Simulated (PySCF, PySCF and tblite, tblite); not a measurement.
# C4H12GeSi: a path driven as ring inversion, and NMR exchange

Aim: the barrier and rate of ring inversion in C4H12GeSi (`C1C[SiH2][CH2][GeH2][CH2]1`), and what it does to NMR lines.

Programs: PySCF 2.14.0 with density-fitted response routines of our own, and tblite 0.8.0. All values are computed, except where a source is named. Atoms count from 0 throughout.

## 1. The molecule as given

18 atoms, charge 0, multiplicity 1; geometry from: force field or distance geometry start.

Bonds of the start (Å): C0–C1 1.52, C0–C5 1.55, C0–H6 1.11, C0–H7 1.11, C1–H8 1.12, C1–H9 1.13, C1–Si2 1.88, C3–Ge4 1.94, C3–H12 1.13, C3–H13 1.10, C5–H16 1.10, C5–H17 1.11, Ge4–C5 1.95, Ge4–H14 1.56, Ge4–H15 1.55, Si2–C3 1.87, Si2–H10 1.46, Si2–H11 1.47.

## 2. GFN2-xTB relaxation, start minimum

What the job is given:

```
{"job": {"xc": "GFN2-xTB", "basis": "xTB", "kind": "relax"}, "charge": 0, "multiplicity": 1}
C     -0.344000    -1.469900    -0.552400
C      0.953200    -1.283500     0.219400
Si     1.703900     0.420900    -0.000200
C      0.462500     1.695800     0.584900
Ge    -1.261200     1.247500    -0.171800
C     -1.526600    -0.672400     0.041500
H     -0.622700    -2.541500    -0.530000
H     -0.200700    -1.185600    -1.614400
H      1.706200    -2.031200    -0.134400
H      0.786200    -1.471800     1.316300
H      2.941400     0.543400     0.759100
H      1.957700     0.640100    -1.431100
H      0.387400     1.638900     1.709300
H      0.779300     2.705000     0.278200
H     -1.246900     1.595400    -1.689600
H     -2.389200     2.037100     0.549600
H     -2.460200    -0.953200    -0.470800
H     -1.635100    -0.908600     1.124600
```

The run is started by

```bash
OMP_NUM_THREADS=1 python ens_run.py task.json out
```

One launch serves the whole session.

The program printed:

```text
step      E/eV     max force
  0    -498.25115    1.265
  1    -498.34091    0.463
  2    -498.36958    0.350
  3    -498.38492    0.316
  4    -498.39766    0.285
  5    -498.40236    0.183
  6    -498.40738    0.237
  7    -498.41131    0.228
  8    -498.41435    0.155
  9    -498.41567    0.090
 10    -498.41629    0.052
 11    -498.41675    0.062
 12    -498.41721    0.055
 13    -498.41755    0.040
 14    -498.41775    0.028
 15    -498.41786    0.023
 16    -498.41796    0.026
 17    -498.41805    0.025
 18    -498.41813    0.022
 19    -498.41819    0.020
 20    -498.41823    0.018
 21    -498.41828    0.017
 22    -498.41832    0.019
 23    -498.41835    0.013
 24    -498.41839    0.016
 25    -498.41843    0.020
 26    -498.41848    0.023
 27    -498.41853    0.022
 28    -498.41857    0.012
 29    -498.41860    0.012
 30    -498.41862    0.009
 31    -498.41864    0.009
 32    -498.41865    0.008
 33    -498.41866    0.007
 34    -498.41867    0.008
 35    -498.41868    0.009
 36    -498.41869    0.009
 37    -498.41870    0.009
 38    -498.41871    0.009
 39    -498.41872    0.009
 40    -498.41873    0.007
 41    -498.41874    0.007
 42    -498.41875    0.008
 43    -498.41876    0.006
 44    -498.41876    0.005
 45    -498.41877    0.005
 46    -498.41877    0.005
 47    -498.41878    0.006
 48    -498.41878    0.006
 49    -498.41879    0.006
 50    -498.41879    0.005
 51    -498.41879    0.004
 52    -498.41880    0.008
 53    -498.41880    0.010
 54    -498.41881    0.009
 55    -498.41882    0.007
 56    -498.41882    0.007
 57    -498.41883    0.005
 58    -498.41883    0.007
 59    -498.41884    0.006
 60    -498.41884    0.006
 61    -498.41884    0.005
 62    -498.41885    0.005
 63    -498.41885    0.006
 64    -498.41886    0.006
 65    -498.41886    0.005
 66    -498.41886    0.003
 67    -498.41886    0.002
```

The energy fell by 0.168 eV, and the atoms moved 0.05 Å (root mean square).

## 3. Relaxed scan, ring torsion 5 driven

What the job is given:

```
{"job": {"xc": "GFN2-xTB", "basis": "xTB", "coordinate": [["t", [4, 5, 0, 1], 1.0]], "kind": "drive"}, "charge": 0, "multiplicity": 1}
C     -0.360129    -1.493007    -0.546977
C      0.952132    -1.294193     0.211185
Si     1.726780     0.431859    -0.002907
C      0.479883     1.735034     0.592644
Ge    -1.274350     1.265197    -0.169765
C     -1.518576    -0.686202     0.034566
H     -0.626808    -2.555691    -0.524546
H     -0.217312    -1.219759    -1.596857
H      1.668325    -2.041907    -0.135039
H      0.781478    -1.501259     1.270089
H      2.960816     0.518035     0.791530
H      2.028752     0.648689    -1.425043
H      0.411247     1.717404     1.679113
H      0.791331     2.736149     0.305771
H     -1.330880     1.638770    -1.630145
H     -2.404571     2.025900     0.492024
H     -2.446703    -0.992943    -0.452102
H     -1.630173    -0.925759     1.094806
```

The program printed:

```text
point  coordinate     E/eV
  0     53.900     -498.38808
  1     40.900     -498.31381
  2     27.600     -498.22172
  3     13.500     -498.17099
  4     -0.200     -498.22143
  5    -13.500     -498.24502
  6    -26.700     -498.26038
  7    -39.700     -498.25327
  8    -53.000     -498.22158
  9    -67.100     -498.30933
```

The highest point is number 3, 5.0 kcal/mol above the first.

## 4. Relaxed scan, ring torsion 2 driven

What the job is given:

```
{"job": {"xc": "GFN2-xTB", "basis": "xTB", "coordinate": [["t", [1, 2, 3, 4], 1.0]], "kind": "drive"}, "charge": 0, "multiplicity": 1}
C     -0.385018    -1.480655     0.290299
C      1.048817    -1.270487    -0.193415
Si     1.698600     0.522490    -0.064814
C      0.369261     1.611062     0.742218
Ge    -1.341345     1.244457    -0.164151
C     -1.411158    -0.704707    -0.532908
H     -0.463354    -1.190222     1.342230
H     -0.621046    -2.549093     0.235541
H      1.115629    -1.606350    -1.230172
H      1.703088    -1.928989     0.380972
H      2.918351     0.557453     0.756735
H      1.995160     1.041175    -1.407888
H      0.274900     1.366284     1.798791
H      0.636245     2.662638     0.680163
H     -1.459684     2.039465    -1.440699
H     -2.509766     1.688406     0.691038
H     -1.234610    -0.889597    -1.593964
H     -2.410512    -1.083609    -0.311414
```

The program printed:

```text
point  coordinate     E/eV
  0    -34.900     -498.33731
  1    -21.400     -498.31870
  2     -7.900     -498.30929
  3      5.700     -498.31794
  4     19.300     -498.36192
  5     32.600     -498.40030
  6     45.700     -498.41860
```

Hardware: 1 thread of Intel Xeon Platinum 8488C, shared host.

The highest point is number 2, 0.6 kcal/mol above the first.

## 5. Nudged elastic band, leg 1

What the job is given:

```
{"job": {"xc": "GFN2-xTB", "basis": "xTB", "kind": "neb"}, "charge": 0, "multiplicity": 1}
C     -0.360129    -1.493007    -0.546977
C      0.952132    -1.294193     0.211185
Si     1.726780     0.431859    -0.002907
C      0.479883     1.735034     0.592644
Ge    -1.274350     1.265197    -0.169765
C     -1.518576    -0.686202     0.034566
H     -0.626808    -2.555691    -0.524546
H     -0.217312    -1.219759    -1.596857
H      1.668325    -2.041907    -0.135039
H      0.781478    -1.501259     1.270089
H      2.960816     0.518035     0.791530
H      2.028752     0.648689    -1.425043
H      0.411247     1.717404     1.679113
H      0.791331     2.736149     0.305771
H     -1.330880     1.638770    -1.630145
H     -2.404571     2.025900     0.492024
H     -2.446703    -0.992943    -0.452102
H     -1.630173    -0.925759     1.094806
```

The program printed:

```text
image   E - E0 / eV
  0       0.0000
  1       0.0460
  2       0.1512
  3       0.2389
  4       0.2278
  5       0.1849
  6       0.1549
```

Hardware: 1 thread of Intel Xeon Platinum 8488C, shared host.

The highest point is number 3, 5.5 kcal/mol above the first.

## 6. Saddle search, leg 1

What the job is given:

```
{"job": {"xc": "GFN2-xTB", "basis": "xTB", "kind": "saddle"}, "charge": 0, "multiplicity": 1}
C     -0.283341    -1.619656    -0.416830
C      0.890187    -1.186824     0.460556
Si     1.720960     0.404068    -0.173968
C      0.602290     1.772174     0.509124
Ge    -1.266566     1.238645     0.129711
C     -1.485596    -0.660320    -0.447520
H     -0.636162    -2.596900    -0.072160
H      0.092214    -1.763495    -1.433000
H      1.609671    -2.006368     0.494354
H      0.536354    -1.036403     1.483918
H      3.096508     0.530189     0.323468
H      1.721011     0.419583    -1.643479
H      0.736276     1.846846     1.586528
H      0.826908     2.747450     0.086941
H     -1.864734     2.125796    -0.938004
H     -2.128944     1.492596     1.350059
H     -1.878895    -0.633847    -1.465616
H     -2.288140    -1.073535     0.165918
```

The program printed:

```text
step      E/eV     max force
  0    -498.17998   0.0378
  1    -498.17973   0.0486
  2    -498.18057   0.0892
  3    -498.18009   0.0289
  4    -498.18104   0.0338
  5    -498.18267   0.0394
  6    -498.18469   0.0299
  7    -498.18868   0.0557
  8    -498.19446   0.0778
  9    -498.20017   0.0808
 10    -498.20590   0.0544
 11    -498.21157   0.0659
 12    -498.21743   0.1128
 13    -498.22287   0.1145
 14    -498.22796   0.1240
 15    -498.22751   0.2084
 16    -498.22912   0.0378
 17    -498.22970   0.0476
 18    -498.23029   0.0639
 19    -498.23092   0.0745
 20    -498.23122   0.0622
 21    -498.23131   0.0073
 22    -498.23132   0.0010
lowest wavenumbers (cm-1): -99.5 82.9 194.5 207.0 238.8 370.1
```

Point group C1; 1 imaginary mode, 100i cm⁻¹, carried by C5, H16, H17, C0. It was not shown to link both ends.

## 7. Saddle search, leg 1

What the job is given:

```
{"job": {"xc": "GFN2-xTB", "basis": "xTB", "kind": "saddle"}, "charge": 0, "multiplicity": 1}
C     -0.293804    -1.626176    -0.432450
C      0.852001    -1.176465     0.471274
Si     1.728581     0.381403    -0.184200
C      0.629236     1.786007     0.460029
Ge    -1.250701     1.215366     0.201775
C     -1.474694    -0.641866    -0.502336
H     -0.662930    -2.596042    -0.085096
H      0.102354    -1.786433    -1.438773
H      1.556295    -2.001443     0.589769
H      0.446134    -0.967303     1.466445
H      3.095638     0.446875     0.348385
H      1.756673     0.406581    -1.654246
H      0.802098     1.940164     1.523839
H      0.830560     2.734658    -0.030271
H     -1.973613     2.143253    -0.747952
H     -2.009834     1.370416     1.508693
H     -1.813220    -0.561012    -1.538209
H     -2.320773    -1.067984     0.043324
```

The program printed:

```text
step      E/eV     max force
  0    -498.17099   0.1409
  1    -498.18234   0.0624
  2    -498.18910   0.1230
  3    -498.18515   0.0285
  4    -498.18944   0.0417
  5    -498.19370   0.0426
  6    -498.19778   0.0280
  7    -498.20326   0.0631
  8    -498.20005   0.0180
  9    -498.20318   0.0277
 10    -498.20626   0.0286
 11    -498.20925   0.0212
 12    -498.21327   0.0418
 13    -498.21709   0.0429
 14    -498.22056   0.0422
 15    -498.22461   0.0559
 16    -498.22819   0.0455
 17    -498.23020   0.1051
 18    -498.22946   0.0133
 19    -498.23062   0.0311
 20    -498.23001   0.0082
 21    -498.23062   0.0071
 22    -498.23115   0.0187
 23    -498.23130   0.0158
 24    -498.23132   0.0010
lowest wavenumbers (cm-1): -99.7 82.8 194.5 207.0 238.8 370.1
```

Point group C1; 1 imaginary mode, 100i cm⁻¹, carried by C5, H16, H17, C0. It was not shown to link both ends.

## 8. Nudged elastic band, leg 2

What the job is given:

```
{"job": {"xc": "GFN2-xTB", "basis": "xTB", "kind": "neb"}, "charge": 0, "multiplicity": 1}
C     -0.417372    -1.633397    -0.276980
C      0.833517    -1.190050     0.487883
Si     1.683980     0.370709    -0.193192
C      0.538919     1.817204     0.286742
Ge    -1.301379     1.102416     0.423068
C     -1.316782    -0.487803    -0.752410
H     -1.000267    -2.295608     0.369704
H     -0.113461    -2.223413    -1.146608
H      1.530026    -2.028551     0.529940
H      0.548490    -0.975118     1.522273
H      3.004973     0.529028     0.429701
H      1.838838     0.288160    -1.652424
H      0.851856     2.264989     1.226937
H      0.579140     2.603246    -0.464360
H     -2.339461     2.104868    -0.030233
H     -1.671060     0.768786     1.848564
H     -0.964220    -0.133127    -1.724967
H     -2.327929    -0.864656    -0.911593
```

The program printed:

```text
image   E - E0 / eV
  0       0.0000
  1       0.0213
  2       0.0478
  3       0.0351
  4      -0.0270
  5      -0.0641
  6      -0.0856
```

The highest point is number 2, 1.1 kcal/mol above the first.

## 9. Saddle search, leg 2

What the job is given:

```
{"job": {"xc": "GFN2-xTB", "basis": "xTB", "kind": "saddle"}, "charge": 0, "multiplicity": 1}
C     -0.490275    -1.616326    -0.110090
C      0.929483    -1.250789     0.366328
Si     1.656581     0.422401    -0.185784
C      0.504709     1.825649     0.386890
Ge    -1.340794     1.132572     0.304798
C     -1.265210    -0.498360    -0.805367
H     -1.080049    -1.939326     0.752182
H     -0.432206    -2.466750    -0.796293
H      1.617986    -2.038691     0.059208
H      0.951938    -1.258918     1.458017
H      2.980003     0.574304     0.433210
H      1.808390     0.457657    -1.648039
H      0.747673     2.160780     1.392754
H      0.617394     2.685024    -0.269387
H     -2.319671     2.150539    -0.233160
H     -1.833014     0.781977     1.686763
H     -0.783847    -0.260679    -1.756694
H     -2.269092    -0.861066    -1.035335
```

The program printed:

```text
step      E/eV     max force
  0    -498.21617   0.0597
  1    -498.21790   0.0466
  2    -498.21659   0.1208
  3    -498.21788   0.0197
  4    -498.21740   0.0371
  5    -498.21706   0.0460
  6    -498.21706   0.0104
  7    -498.21707   0.0032
lowest wavenumbers (cm-1): -110.0 91.9 173.8 205.8 246.6 374.0
```

Point group C1; 1 imaginary mode, 110i cm⁻¹, carried by C1, H9, H8, C0. Steps downhill from it reached both ends.

## 10. Nudged elastic band, leg 3

What the job is given:

```
{"job": {"xc": "GFN2-xTB", "basis": "xTB", "kind": "neb"}, "charge": 0, "multiplicity": 1}
C     -0.385018    -1.480655     0.290299
C      1.048817    -1.270487    -0.193415
Si     1.698600     0.522490    -0.064814
C      0.369261     1.611062     0.742218
Ge    -1.341345     1.244457    -0.164151
C     -1.411158    -0.704707    -0.532908
H     -0.463354    -1.190222     1.342230
H     -0.621046    -2.549093     0.235541
H      1.115629    -1.606350    -1.230172
H      1.703088    -1.928989     0.380972
H      2.918351     0.557453     0.756735
H      1.995160     1.041175    -1.407888
H      0.274900     1.366284     1.798791
H      0.636245     2.662638     0.680163
H     -1.459684     2.039465    -1.440699
H     -2.509766     1.688406     0.691038
H     -1.234610    -0.889597    -1.593964
H     -2.410512    -1.083609    -0.311414
```

The program printed:

```text
image   E - E0 / eV
  0       0.0000
  1       0.0192
  2       0.0411
  3       0.0298
  4      -0.0086
  5      -0.0478
  6      -0.0694
```

The highest point is number 2, 0.9 kcal/mol above the first.

## 11. Saddle search, leg 3

What the job is given:

```
{"job": {"xc": "GFN2-xTB", "basis": "xTB", "kind": "saddle"}, "charge": 0, "multiplicity": 1}
C     -0.354012    -1.541406     0.235381
C      1.033942    -1.238872    -0.324183
Si     1.757785     0.453413     0.172438
C      0.412349     1.763243     0.497316
Ge    -1.394165     1.196741    -0.075936
C     -1.444778    -0.744861    -0.474352
H     -0.376860    -1.328718     1.308658
H     -0.565412    -2.609432     0.113643
H      0.989038    -1.310201    -1.412988
H      1.723637    -2.020395     0.002189
H      2.564289     0.300542     1.394709
H      2.611376     0.909891    -0.933825
H      0.377858     2.005776     1.557695
H      0.678279     2.681939    -0.020396
H     -1.851353     1.967805    -1.292432
H     -2.397255     1.545288     1.001991
H     -1.342686    -0.887464    -1.552514
H     -2.422032    -1.143289    -0.197392
```

The program printed:

```text
step      E/eV     max force
  0    -498.30837   0.0314
  1    -498.30957   0.0516
  2    -498.30980   0.0273
  3    -498.30987   0.0064
  4    -498.30982   0.0230
  5    -498.30989   0.0030
lowest wavenumbers (cm-1): -87.3 36.5 203.3 225.8 274.1 387.8
```

Point group C1; 1 imaginary mode, 87i cm⁻¹, carried by C3, H13, H12. It was not shown to link both ends.

## 12. Saddle search, leg 3

What the job is given:

```
{"job": {"xc": "GFN2-xTB", "basis": "xTB", "kind": "saddle"}, "charge": 0, "multiplicity": 1}
C     -0.350607    -1.547612     0.228838
C      1.032098    -1.231637    -0.339733
Si     1.757329     0.454284     0.176933
C      0.418318     1.777412     0.468739
Ge    -1.396117     1.191960    -0.062118
C     -1.447870    -0.748848    -0.468914
H     -0.367195    -1.347838     1.304329
H     -0.556747    -2.616045     0.098734
H      0.973777    -1.295152    -1.428290
H      1.730513    -2.010493    -0.026940
H      2.503409     0.279328     1.432763
H      2.670165     0.909500    -0.881394
H      0.401389     2.044064     1.523406
H      0.674660     2.685249    -0.071997
H     -1.883848     1.972842    -1.260145
H     -2.377402     1.520289     1.041521
H     -1.356605    -0.891353    -1.547695
H     -2.425267    -1.145949    -0.188038
```

The program printed:

```text
step      E/eV     max force
  0    -498.30929   0.0267
  1    -498.30973   0.0462
  2    -498.30985   0.0091
  3    -498.30988   0.0033
lowest wavenumbers (cm-1): -87.2 35.2 203.2 225.9 274.1 387.7
```

Hardware: 1 thread of Intel Xeon Platinum 8488C, shared host.

Point group C1; 1 imaginary mode, 87i cm⁻¹, carried by C3, H13, H12, Si2. It was not shown to link both ends.

## 13. Shieldings, start: PBE0/pcSseg-1

What the job is given:

```
{"job": {"kind": "nmr", "xc": "PBE0", "basis": "pcSseg-1", "pop": false}, "charge": 0, "multiplicity": 1}
C     -0.360129    -1.493007    -0.546977
C      0.952132    -1.294193     0.211185
Si     1.726780     0.431859    -0.002907
C      0.479883     1.735034     0.592644
Ge    -1.274350     1.265197    -0.169765
C     -1.518576    -0.686202     0.034566
H     -0.626808    -2.555691    -0.524546
H     -0.217312    -1.219759    -1.596857
H      1.668325    -2.041907    -0.135039
H      0.781478    -1.501259     1.270089
H      2.960816     0.518035     0.791530
H      2.028752     0.648689    -1.425043
H      0.411247     1.717404     1.679113
H      0.791331     2.736149     0.305771
H     -1.330880     1.638770    -1.630145
H     -2.404571     2.025900     0.492024
H     -2.446703    -0.992943    -0.452102
H     -1.630173    -0.925759     1.094806
```

The program printed:

```text
coarse grid: 64216 points
cycle   1  E = -2525.2320844116  dE = -2.988e-01  |g| = 9.466e-01  |ddm| = 3.809e+00
cycle   2  E = -2525.1828489513  dE =  4.924e-02  |g| = 1.008e+00  |ddm| = 1.118e+00
cycle   3  E = -2525.3214244934  dE = -1.386e-01  |g| = 1.015e-01  |ddm| = 7.358e-01
cycle   4  E = -2525.3236794469  dE = -2.255e-03  |g| = 3.628e-02  |ddm| = 1.238e-01
cycle   5  E = -2525.3239620263  dE = -2.826e-04  |g| = 5.316e-03  |ddm| = 3.477e-02
cycle   6  E = -2525.3239673543  dE = -5.328e-06  |g| = 1.116e-03  |ddm| = 6.259e-03
final grid: 134264 points
cycle   7  E = -2525.3239444138  dE = -1.398e-07  |g| = 1.019e-03  |ddm| = 3.328e-03
cycle   8  E = -2525.3239444044  dE =  9.392e-09  |g| = 1.090e-03  |ddm| = 2.314e-03
cycle   9  E = -2525.3239446750  dE = -2.706e-07  |g| = 1.492e-04  |ddm| = 1.116e-03
cycle  10  E = -2525.3239446804  dE = -5.434e-09  |g| = 1.603e-05  |ddm| = 1.655e-04
cycle  11  E = -2525.3239446805  dE = -4.684e-11  |g| = 3.178e-06  |ddm| = 1.523e-05
converged SCF energy = -2525.3239446805

GIAO shielding tensors (ppm)
atom      isotropic    diamagn.    paramagn.     s11        s22        s33       span
  0 C      159.946     246.548     -86.602    154.339    161.654    163.845      9.506
  1 C      172.258     251.701     -79.443    155.842    176.412    184.519     28.677
  2 Si     390.766     879.238    -488.472    365.382    384.389    422.528     57.145
  3 C      196.912     254.740     -57.827    187.865    194.665    208.207     20.342
  4 Ge    1476.286    2755.234   -1278.948   1420.040   1440.902   1567.918    147.878
  5 C      170.440     249.811     -79.371    157.725    169.779    183.818     26.093
  6 H       29.278      29.786      -0.507     22.803     27.950     37.082     14.279
  7 H       30.054      31.342      -1.287     26.955     28.345     34.863      7.907
  8 H       30.737      30.032       0.704     25.444     28.135     38.631     13.187
  9 H       31.129      31.596      -0.468     27.735     28.899     36.751      9.016
 10 H       27.181      28.480      -1.299     23.207     24.786     33.551     10.345
 11 H       27.434      29.114      -1.681     24.301     25.154     32.846      8.546
 12 H       31.698      31.100       0.598     27.013     28.337     39.743     12.730
 13 H       31.731      29.637       2.094     25.998     27.779     41.416     15.418
 14 H       27.763      29.780      -2.018     22.040     22.203     39.044     17.004
 15 H       27.489      29.021      -1.532     20.950     21.630     39.885     18.935
 16 H       30.532      30.238       0.294     24.841     28.223     38.532     13.691
 17 H       30.902      31.451      -0.549     26.780     28.897     37.029     10.249
```

It took 33 s on 1 thread of Intel Xeon Platinum 8488C, shared host; peak memory 0.92 GiB.

This run: HOMO -7.75 eV, LUMO 0.92 eV; dipole 0.75 D.

(Continued in part 2 of 2.)
